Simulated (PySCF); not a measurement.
# SnCl₄: fields and orbitals, part 2 of 4

For SnCl₄, the scripts below localise its valence orbitals, measure its response to a uniform field, compute its lowest excited states, analyse its density (charges, bond critical points, surface potential) and see where an electron leaves and enters.

PySCF 2.14.0; Gaussian basis, gas phase.

### Step 5. Excited states (HF/def2-svpd)

File input.py:

```python
import numpy as np
from pyscf import gto, scf, dft, tdscf
from pyscf.scf import atom_ks, atom_hf
from scipy.linalg import block_diag

def solve(mol, dm0=None, hcore=None):
    mf = scf.UHF(mol) if mol.spin else scf.RHF(mol)
    mf = mf.density_fit(auxbasis='def2-universal-jkfit')
    mf.conv_tol, mf.max_cycle = 1e-8, 80
    if hcore is not None:
        mf.get_hcore = lambda *args: hcore
    mf.kernel(dm0)
    if not mf.converged:
        mf = mf.newton().run(mf.mo_coeff, mf.mo_occ, max_cycle=30)
    assert mf.converged, 'SCF not converged'
    return mf

mol = gto.M(atom='''
Cl     1.84825    -1.33734     0.40273
Sn     0.00005    -0.00006    -0.00007
Cl    -1.84829    -1.33738    -0.40259
Cl     0.40272     1.33743    -1.84778
Cl    -0.40280     1.33748     1.84784
''', basis='def2-svpd', ecp={'Sn': 'def2-svpd'}, charge=0, spin=0, verbose=4)
mf = solve(mol)
td = mf.TDHF()
td.nstates, td.singlet, td.conv_tol = 4, True, 1e-5
td.kernel()
td.analyze()
x, y = np.array([p[0] for p in td.xy]), np.array([p[1] + 0 * p[0] for p in td.xy])
f, mu = td.oscillator_strength(), td.transition_dipole()
nto = [td.get_nto(state=i + 1, verbose=4) for i in range(len(td.e))]
# spherically averaged free atoms, for the promolecule
atm = scf.atom_hf.get_atm_nrhf(mol)
pro = block_diag(*[(atm[a[0]][2] * atm[a[0]][3]) @ atm[a[0]][2].T for a in mol._atom])
np.savez('result.npz', e=td.e, f=f, ok=td.converged, w=[n[0] for n in nto], nto=[n[1] for n in nto], x=x, y=y, c=mf.mo_coeff, occ=mf.mo_occ, eps=mf.mo_energy, pro=pro, mu=mu)
```

Run with:

```
$ OMP_NUM_THREADS=1 python input.py
```

What it wrote:

```text
[ENV] PYSCF_TMPDIR <dir>
[ENV] PYSCF_MAX_MEMORY 1650
[INPUT] verbose = 4
[INPUT] num. atoms = 5
[INPUT] num. electrons = 90
[INPUT] charge = 0
[INPUT] spin (= nelec alpha-beta = 2S) = 0
[INPUT] symmetry False subgroup None
[INPUT] Mole.unit = angstrom
[INPUT] Symbol           X                Y                Z      unit          X                Y                Z       unit  Magmom
[INPUT]  1 Cl     1.848250000000  -1.337340000000   0.402730000000 AA    3.492686309727  -2.527206335426   0.761049402146 Bohr   0.0
[INPUT]  2 Sn     0.000050000000  -0.000060000000  -0.000070000000 AA    0.000094486306  -0.000113383567  -0.000132280829 Bohr   0.0
[INPUT]  3 Cl    -1.848290000000  -1.337380000000  -0.402590000000 AA   -3.492761898772  -2.527281924471  -0.760784840489 Bohr   0.0
[INPUT]  4 Cl     0.402720000000   1.337430000000  -1.847780000000 AA    0.761030504885   2.527376410777  -3.491798138449 Bohr   0.0
[INPUT]  5 Cl    -0.402800000000   1.337480000000   1.847840000000 AA   -0.761181682975   2.527470897083   3.491911522016 Bohr   0.0

nuclear repulsion = 584.31634690219
number of shells = 56
number of NR pGTOs = 247
number of NR cGTOs = 140
basis = def2-svpd
ecp = {'Sn': 'def2-svpd'}

******** <class 'pyscf.df.df_jk.DFRHF'> ********
method = DFRHF
initial guess = minao
damping factor = 0
level_shift factor = 0
DIIS = <class 'pyscf.scf.diis.CDIIS'>
diis_start_cycle = 1
diis_space = 8
diis_damp = 0
SCF conv_tol = 1e-08
SCF conv_tol_grad = None
SCF max_cycles = 80
direct_scf = False
Set gradient conv threshold to 0.0001
Initial guess from minao.
******** <class 'pyscf.df.df.DF'> ********
auxbasis = def2-universal-jkfit
init E= -2027.39483463373
  HOMO = -0.766472646773371  LUMO = -0.597293232699798  gap/eV = 4.60361
cycle= 1 E= -2050.26963166137  delta_E= -22.9  |g|= 1.76  |ddm|= 7.41
  HOMO = -0.40294867218491  LUMO = 0.0528760415152024  gap/eV = 12.40362
cycle= 2 E= -2050.76442630799  delta_E= -0.495  |g|= 0.972  |ddm|= 4.25
  HOMO = -0.482039265421113  LUMO = -0.0146005687709945  gap/eV = 12.71965
cycle= 3 E= -2050.9730797411  delta_E= -0.209  |g|= 0.0681  |ddm|= 1.16
  HOMO = -0.487736387410121  LUMO = -0.00528343225096251  gap/eV = 13.12821
cycle= 4 E= -2050.97500086087  delta_E= -0.00192  |g|= 0.0218  |ddm|= 0.142
  HOMO = -0.487395773892173  LUMO = -0.00529767571027406  gap/eV = 13.11856
cycle= 5 E= -2050.97518939029  delta_E= -0.000189  |g|= 0.00484  |ddm|= 0.0426
  HOMO = -0.48733269175359  LUMO = -0.00463849462696686  gap/eV = 13.13478
cycle= 6 E= -2050.97520599084  delta_E= -1.66e-05  |g|= 0.000467  |ddm|= 0.0193
  HOMO = -0.487294959707623  LUMO = -0.00462930257378247  gap/eV = 13.13400
cycle= 7 E= -2050.97520614337  delta_E= -1.53e-07  |g|= 9.21e-05  |ddm|= 0.00189
  HOMO = -0.487305557766081  LUMO = -0.00464019963618512  gap/eV = 13.13399
cycle= 8 E= -2050.97520614919  delta_E= -5.82e-09  |g|= 2.35e-05  |ddm|= 0.000293
  HOMO = -0.487300025736692  LUMO = -0.00463713455811643  gap/eV = 13.13393
Extra cycle  E= -2050.97520614955  delta_E= -3.52e-10  |g|= 9.37e-06  |ddm|= 4.62e-05
converged SCF energy = -2050.97520614955

******** <class 'pyscf.tdscf.rhf.TDHF'> for <class 'pyscf.df.df_jk.DFRHF'> ********
nstates = 4 singlet
deg_eia_thresh = 1.000e-03
wfnsym = None
conv_tol = 1e-05
eigh lindep = 1e-12
eigh level_shift = 0
eigh max_cycle = 100

Excitation energies (eV)
[6.7459268  6.74641126 6.74664628 7.16957758]

** Singlet excitation energies and oscillator strengths **
Excited State   1:      6.74593 eV    183.79 nm  f=0.0000
      43 -> 46       -0.16427
      44 -> 46        0.16920
      45 -> 46       -0.58707
      45 -> 47        0.13249
Excited State   2:      6.74641 eV    183.78 nm  f=0.0000
      43 -> 46       -0.53720
      43 -> 47        0.12120
      44 -> 46        0.24958
      45 -> 46        0.22224
Excited State   3:      6.74665 eV    183.77 nm  f=0.0000
      43 -> 46        0.29103
      44 -> 46        0.55617
      44 -> 47       -0.12548
Excited State   4:      7.16958 eV    172.93 nm  f=0.1532
      35 -> 46        0.13513
      41 -> 46        0.49571
      41 -> 47       -0.11446
      42 -> 46       -0.36069

** Transition electric dipole moments (AU) **
state          X           Y           Z        Dip. S.      Osc.
  1         0.0007     -0.0003     -0.0001      0.0000      0.0000
  2         0.0009      0.0001      0.0007      0.0000      0.0000
  3        -0.0004      0.0006      0.0009      0.0000      0.0000
  4         0.1512      0.2464     -0.8880      0.8722      0.1532

WARN: ECP detected. Skipping calculation of transition velocity and magnetic dipole moments, which have not yet been implemented.

State 1: 6.74593 eV  NTO largest component 0.8669663713119855
    occ-NTO: 0.928136 (MO #45)
    vir-NTO: 0.959672 (MO #46)
State 2: 6.74641 eV  NTO largest component 0.8614663122484517
    occ-NTO: 0.849234 (MO #43) + -0.398380 (MO #44) + -0.345725 (MO #45)
    vir-NTO: 0.962484 (MO #46)
State 3: 6.74665 eV  NTO largest component 0.8649977135831429
    occ-NTO: 0.460588 (MO #43) + 0.879148 (MO #44)
    vir-NTO: 0.960591 (MO #46)
State 4: 7.16958 eV  NTO largest component 0.8572940344773099
    occ-NTO: 0.784616 (MO #41) + -0.568290 (MO #42)
    vir-NTO: 0.962241 (MO #46)
Spherically averaged atomic HF for {'Cl', 'Sn'}

******** <class 'pyscf.scf.atom_hf.AtomSphAverageRHF'> ********
method = AtomSphAverageRHF
initial guess = minao
damping factor = 0
level_shift factor = 0
DIIS = <class 'pyscf.scf.diis.CDIIS'>
diis_start_cycle = 1
diis_space = 8
diis_damp = 0
SCF conv_tol = 1e-09
SCF conv_tol_grad = None
SCF max_cycles = 50
direct_scf = True
direct_scf_tol = 1e-13
atom = Cl
Set gradient conv threshold to 3.16228e-05
init E= -459.093458573344
cycle= 1 E= -459.126278730407  delta_E= -0.0328  |g|=    0  |ddm|= 0.16
cycle= 2 E= -459.126400213694  delta_E= -0.000121  |g|=    0  |ddm|= 0.0333
cycle= 3 E= -459.126408191022  delta_E= -7.98e-06  |g|=    0  |ddm|= 0.00768
cycle= 4 E= -459.126408371779  delta_E= -1.81e-07  |g|=    0  |ddm|= 0.00151
cycle= 5 E= -459.12640837198  delta_E= -2.01e-10  |g|=    0  |ddm|= 7.69e-05
Extra cycle  E= -459.126408371982  delta_E= -2.16e-12  |g|=    0  |ddm|= 7.53e-06
Atomic HF for atom  Cl  converged. SCF energy = -459.126408371982

******** <class 'pyscf.scf.atom_hf.AtomSphAverageRHF'> ********
method = AtomSphAverageRHF
initial guess = minao
damping factor = 0
level_shift factor = 0
DIIS = <class 'pyscf.scf.diis.CDIIS'>
diis_start_cycle = 1
diis_space = 8
diis_damp = 0
SCF conv_tol = 1e-09
SCF conv_tol_grad = None
SCF max_cycles = 50
direct_scf = True
direct_scf_tol = 1e-13
atom = Sn
Set gradient conv threshold to 3.16228e-05
init E= -190.034330239005
cycle= 1 E= -212.714788089869  delta_E= -22.7  |g|=    0  |ddm|=  6.1
cycle= 2 E= -213.104754782782  delta_E= -0.39  |g|=    0  |ddm|= 3.77
cycle= 3 E= -213.141147736139  delta_E= -0.0364  |g|=    0  |ddm|= 0.583
cycle= 4 E= -213.141251693145  delta_E= -0.000104  |g|=    0  |ddm|= 0.0628
cycle= 5 E= -213.141260206451  delta_E= -8.51e-06  |g|=    0  |ddm|= 0.0197
cycle= 6 E= -213.141260225861  delta_E= -1.94e-08  |g|=    0  |ddm|= 0.000843
cycle= 7 E= -213.141260225917  delta_E= -5.59e-11  |g|=    0  |ddm|= 8.98e-05
Extra cycle  E= -213.141260225918  delta_E= -4.26e-13  |g|=    0  |ddm|= 3.86e-06
Atomic HF for atom  Sn  converged. SCF energy = -213.141260225918
```

Wall time 15 min (1 thread of Arm Neoverse N1, shared host); peak memory 0.53 GiB.

### Step 6. Analysis of result.npz

TDHF singlet states:

```tsv
state	energy (eV)	f	leading pair's weight
S1	6.75	0.000	0.87
S2	6.75	0.000	0.86
S3	6.75	0.000	0.86
S4	7.17	0.153	0.86
```

[end of part 2 of 4]
